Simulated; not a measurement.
# LaAs (element-swapped structure): how the settings move a single-point run

How sensitive is a single-point run of LaAs (element-swapped structure) to its settings? A reference run comes first, then two runs with altered input.

Method: reference: DFT r2SCAN, plane waves, PAW, scalar-relativistic, no spin polarisation.

2 further runs of the same task are left out: 2 set aside as unsound or not needed.

## (1) The structure to begin with

It takes space group Fm-3m (No. 225, cubic). The conventional cell has a = 5.920 Å, b = 5.920 Å, c = 5.920 Å, α = 90.00°, β = 90.00°, γ = 90.00°. Around La (site symmetry m-3m) lie 6 As at 2.96 Å. Around As (site symmetry m-3m) lie 6 La at 2.96 Å.

Structure file:

```xyz
2
Lattice="0.0000 2.9599 2.9599 2.9599 0.0000 2.9599 2.9599 2.9599 0.0000" Properties=species:S:1:pos:R:3 pbc="T T T"
La    0.0000    0.0000    0.0000
As    2.9599    2.9599    2.9599
```

## (2) Baseline

Contents of input.yaml:

```yaml
crystal:
  lattice:
    - [0.0, 2.959872, 2.959872]
    - [2.959872, 0.0, 2.959872]
    - [2.959872, 2.959872, 0.0]
  atoms:
    - { symbol: La, position: [0.0, 0.0, 0.0] }
    - { symbol: As, position: [0.5, 0.5, 0.5] }
  symmetry: { tolerance: 0.0003 }
kpoints:
  mp_grid: { grid: [5, 5, 5], shift: [0, 0, 0] }
magnetization:
  spin_polarized: false
scf:
  occupations: { method: fermi_dirac }
hamiltonian:
  pseudopotentials: { kind: paw }
  xc: r2scan
basis:
  ecutwfc: 500
output:
  forces: true
  stress: true
  eigenvalues: true
```

On the command line:

```bash
$ dft run input.yaml --threads 1 --pin off --max-ram 2560MiB --backend cpu --events-out ev --progress --plain --runs-dir out
```

## (3) Changed: n_extra_bands 2

input.yaml: that of step 2 with these lines changed.

```diff
@@ -15,2 +15,3 @@
   occupations: { method: fermi_dirac }
+  n_extra_bands: 2
 hamiltonian:
@@ -24 +25,5 @@
   eigenvalues: true
+  write_density: true
+  write_potential: true
+  elf: true
+  volumetric_format: npy
```

## (4) Changing settings: lower_state_search light

input.yaml: that of step 2 with these lines changed.

```diff
@@ -15,2 +15,3 @@
   occupations: { method: fermi_dirac }
+  lower_state_search: light
 hamiltonian:
@@ -24 +25,5 @@
   eigenvalues: true
+  write_density: true
+  write_potential: true
+  elf: true
+  volumetric_format: npy
```

Before running it: what results should come out? Wanted: for each run, ending; energy change; pressure; gap; force.

The runs gave:

```csv
run,ending,energy change,pressure (GPa),gap (eV),force (eV/Å),cycles,time
reference,converged,0,12.8,0.00,0.00,7,2.5 s
1: n_extra_bands 2,converged,0.0 meV/atom,12.8,0.00,0.00,7,2.6 s
2: lower_state_search light,converged,0.0 meV/atom,12.8,0.00,0.00,7,2.8 s
```

Times don't compare one to one where runs were asked for different outputs or read a saved state (see the inputs); cycles may leave out searches for a lower state.

Residual by cycle in the longest SCF loop of each run; runs are numbered as in the table. The quantity is the density residual dr2, in eV.

```csv
cycle,reference,run 1,run 2
1,0.0867,0.0868,0.0867
2,0.0295,0.0297,0.0295
3,0.00166,0.00153,0.00166
4,7.7e-5,7.6e-5,7.7e-5
5,2.7e-5,2.4e-5,2.7e-5
6,9.5e-7,8.0e-7,9.5e-7
7,6.0e-8,5.4e-8,6.0e-8
```

Of the converged runs whose energies compare with the reference's, none moves it noticeably. The structure is not at rest: the sound run finds 13 GPa, so these are no properties of the relaxed crystal. 

Caveats on the reference run: its mesh is coarse for a cell with so small a gap or none; the structure is made up and not relaxed.

Cost: 3 timed runs behind this (inputs of 2 atoms) needed 2.5 to 2.8 s of wall time each, on one thread of Intel Xeon Platinum 8488C (Sapphire Rapids). The hosts were shared with other jobs. The program was a development build.
